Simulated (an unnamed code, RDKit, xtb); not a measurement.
# C4H9B2F: which of the isomers drawn lies lowest?, part 2 of 2

Which of a sample of isomers of C4H9B2F is the most stable in the gas at 298.15 K, and what are its properties? The sample is small against all isomers, and the most stable one of this formula need not be in it.

xtb, the unnamed code and PySCF; isolated molecules. Earlier steps stand in the parts before.

### 10 c736a at MP2/def2-TZVPP

The input, input.yaml:

```yaml
basis:
  gaussian: {orbitals: def2-TZVPP}
crystal:
  periodic: [false, false, false]
  atoms:
    - {symbol: C, position_ang: [-2.573947, -1.841833, -1.387375]}
    - {symbol: C, position_ang: [-1.598965, -1.204597, -0.700820]}
    - {symbol: C, position_ang: [-1.925605, -0.345644, 0.500563]}
    - {symbol: C, position_ang: [1.115305, -0.719124, -0.520633]}
    - {symbol: B, position_ang: [-0.135093, -1.390523, -1.200974]}
    - {symbol: B, position_ang: [1.508768, 0.530299, -1.370237]}
    - {symbol: F, position_ang: [1.105715, 1.741000, -0.987097]}
    - {symbol: H, position_ang: [-2.339271, -2.461425, -2.258094]}
    - {symbol: H, position_ang: [-3.633556, -1.770319, -1.109718]}
    - {symbol: H, position_ang: [-3.008403, -0.290090, 0.694220]}
    - {symbol: H, position_ang: [-1.439391, -0.734794, 1.411952]}
    - {symbol: H, position_ang: [-1.549459, 0.683167, 0.368416]}
    - {symbol: H, position_ang: [0.036951, -2.066129, -2.191123]}
    - {symbol: H, position_ang: [1.959245, -1.429133, -0.589530]}
    - {symbol: H, position_ang: [0.923822, -0.421341, 0.522686]}
    - {symbol: H, position_ang: [2.147479, 0.480591, -2.396365]}
correlation: {method: mp2, frozen_orbitals: {F: 1, C: 1, B: 1, H: 0}}
```

Started as:

```bash
$ dft run input.yaml --threads 4 --pin off --max-ram 7830MiB --events-out events.jsonl --progress --plain --runs-dir runs
```

Output:

```text
Warning: RAYON_NUM_THREADS=4 ignored (pool sized by the plan → 4); use --threads N
Functional definition: HF
  name "HF"
  exchange = exact_x
  correlation = 0
2041 factors; integrals over basis functions are off by at most 1.2e-3 eV
mean field evaluation 1: about -8312.5528 eV, gradient 4.5e1 eV
mean field evaluation 2: about -8312.7920 eV, gradient 4.5e1 eV
mean field evaluation 4: about -8317.9812 eV, gradient 5.2e0 eV
mean field evaluation 8: about -8318.0689 eV, gradient 3.0e-1 eV
mean field -8318.06940832 eV, -305.6834125659 hartree, gradient 4.2e-6 eV, S^2 0.000000; 0 other end points of the search recorded, 0 dependent functions left out; unrestricted orbitals would lower it
mean field evaluation 16: about -8317.9818 eV, gradient 2.3e0 eV
7 core orbitals not correlated: weight in the atoms' cores, before any rotation towards them, 1.000 or more for the frozen orbitals, at most 0.000 for the correlated occupied ones
reference -8318.06940832 eV, -305.6834125659 hartree; 19, 19 occupied and 317, 317 virtual orbitals, 2041 factors
second order -30.31056035 eV of doubles, -0.00000000 eV of singles
Total energy: -8348.37996868 eV, -306.7973051137 hartree
```

Wall time 8.4 s (4 threads of Arm Neoverse V1, shared host); peak memory 1.2 GiB.

### 11 c037a at CCSD(T)/def2-SVP

The input, input.yaml:

```yaml
basis:
  gaussian:
    orbitals: def2-SVP
crystal:
  periodic: [false, false, false]
  atoms:
    - symbol: C
      position_ang: [0.153001, -0.290699, 0.231510]
    - symbol: C
      position_ang: [1.656056, -0.383069, -0.030691]
    - symbol: C
      position_ang: [2.367113, 0.742613, -0.236144]
    - symbol: C
      position_ang: [2.295078, -1.743848, -0.084235]
    - symbol: B
      position_ang: [-0.679881, -1.474721, 0.760934]
    - symbol: B
      position_ang: [-0.251370, -0.136327, -1.300020]
    - symbol: F
      position_ang: [-0.780010, 1.007738, -1.720634]
    - symbol: H
      position_ang: [-1.769616, -1.258443, 1.234888]
    - symbol: H
      position_ang: [-0.326170, -2.622271, 0.646380]
    - symbol: H
      position_ang: [-0.112282, 0.672644, 0.694094]
    - symbol: H
      position_ang: [-0.060807, -0.992476, -2.128513]
    - symbol: H
      position_ang: [3.445949, 0.709182, -0.411692]
    - symbol: H
      position_ang: [1.898486, 1.730756, -0.206972]
    - symbol: H
      position_ang: [2.221252, -2.247795, 0.894377]
    - symbol: H
      position_ang: [3.355261, -1.678560, -0.367760]
    - symbol: H
      position_ang: [1.781352, -2.399095, -0.806733]
correlation:
  method: ccsd_t
  frozen_orbitals: {F: 1, C: 1, B: 1, H: 0}
```

Started as:

```bash
$ dft run input.yaml --threads 4 --pin off --max-ram 7830MiB --events-out events.jsonl --progress --plain --runs-dir runs
```

Output, cut to the lines that bear on the results:

```text
Warning: RAYON_NUM_THREADS=4 ignored (pool sized by the plan → 4); use --threads N
[... 2 set-up lines as earlier in the session ...]
[...]
1463 factors; integrals over basis functions are off by at most 1.6e-3 eV
[...]
mean field -8307.81972936 eV, -305.3067438114 hartree, gradient 1.9e-6 eV, S^2 0.000000; 0 other end points of the search recorded, 0 dependent functions left out
7 core orbitals not correlated: weight in the atoms' cores, before any rotation towards them, 1.000 or more for the frozen orbitals, at most 0.000 for the correlated occupied ones
reference -8307.81972936 eV, -305.3067438114 hartree; 19, 19 occupied and 117, 117 virtual orbitals, 1463 factors
second order -24.57481815 eV of doubles, -0.00000000 eV of singles
cycle   1  -25.61375457 eV  change    -1.0e0 eV  update   1.2e-1
[...]
cycle  10  -26.45550155 eV  change    6.9e-6 eV  update   2.6e-5
perturbative correction -0.83844305 eV, -0.0308122139 hartree
Total energy: -8335.11367396 eV, -306.3097777752 hartree
```

It took 29 s on 4 threads of Arm Neoverse V1, shared host; peak memory 1.3 GiB.

For c736a the log finds that unrestricted Hartree-Fock orbitals lie lower, a sign to watch the closed-shell reference there.

### 12 Free energies and the winner

Energies in kcal/mol from c736a; G adds the thermal terms to the CCSD(T)/def2-SVP + MP2/def2-TZVPP - MP2/def2-SVP energy. The columns left of the relaxed level are at the tight-binding geometries.

| label | SMILES | spin | r2SCAN-D4/def2-SVP | B3LYP/def2-SVP | HF/def2-SVP | MP2/def2-SVP | CCSD(T)/def2-SVP + MP2/def2-TZVPP - MP2/def2-SVP | G | share at equilibrium | T1 |
| --- | --- | --- | --- | --- | --- | --- | --- | --- | --- | --- |
| c736a | C=C(C)BCBF | singlet | 0.0 | 0.0 | 0.0 | 0.0 | 0.0 | 0.0 | 100.0 % | 0.012 |
| c037a | B[C@H](BF)C(=C)C | singlet | 16.8 | 16.3 | 17.8 | 14.2 | 14.7 | 13.6 | < 0.1 % | 0.013 |
| c736at | [CH2][C]([CH3])[BH][CH2][BH][F] ‡ | triplet | 75.2 | 55.5 | 37.5 | 62.2 | 61.4 | 57.9 | < 0.1 % | 0.015 |

‡ marks the bonded skeleton alone, with all bonds drawn single: no Lewis structure was assigned that passes a check against the bond lengths.

Lowest found: c736a, `C=C(C)BCBF`, a singlet. Bond lengths: C1–C2 1.352 Å, C2–C3 1.513 Å, C2–B5 1.558 Å, C4–B5 1.574 Å, C4–B6 1.561 Å, B6–F7 1.332 Å, C1–H8 1.094 Å, C1–H9 1.098 Å, C3–H10 1.101 Å, C3–H11 1.104 Å, C3–H12 1.103 Å, B5–H13 1.211 Å, C4–H14 1.105 Å, C4–H15 1.102 Å, B6–H16 1.210 Å. Some angles: C1–C2–C3 121.0°, C1–C2–B5 117.3°, C3–C2–B5 121.7°, C2–B5–C4 123.8°, B5–C4–B6 107.8°, C4–B6–F7 119.6°, C2–C1–H8 121.1°, C2–C1–H9 122.5°, C2–C3–H10 112.4°, C2–C3–H11 111.1°.

```xyz
16

C    -2.5739   -1.8418   -1.3874
C    -1.5990   -1.2046   -0.7008
C    -1.9256   -0.3456    0.5006
C     1.1153   -0.7191   -0.5206
B    -0.1351   -1.3905   -1.2010
B     1.5088    0.5303   -1.3702
F     1.1057    1.7410   -0.9871
H    -2.3393   -2.4614   -2.2581
H    -3.6336   -1.7703   -1.1097
H    -3.0084   -0.2901    0.6942
H    -1.4394   -0.7348    1.4120
H    -1.5495    0.6832    0.3684
H     0.0370   -2.0661   -2.1911
H     1.9592   -1.4291   -0.5895
H     0.9238   -0.4213    0.5227
H     2.1475    0.4806   -2.3964
```

### 13 Summary of results

What follows sums up all 2 parts.

| quantity | value |
| --- | --- |
| lowest structure found | C=C(C)BCBF, singlet |
| next finalist | B[C@H](BF)C(=C)C, singlet, 13.6 kcal/mol higher in G |
| share at equilibrium, among the finalists | 100.0 % |
| funnel | 15 starts, 11 minima at GFN2-xTB, 6 screening runs, 3 relaxed, 3 ranked |

The lowest structure found is `C=C(C)BCBF`. The margin of 13.6 kcal/mol over the next finalist is beyond the usual error of the last level; it says nothing of structures that weren't ranked. r2SCAN-D4/def2-SVP, B3LYP/def2-SVP, HF/def2-SVP and MP2/def2-SVP already put its bonding pattern lowest among the structures in one piece. 2 minima inside the window were never screened. Lowest found is not proven lowest: the search is finite, and each finalist counts with one conformer. Only 4 drawn patterns were tried, so whole families of isomers are missing, and the result ranks this sample alone.
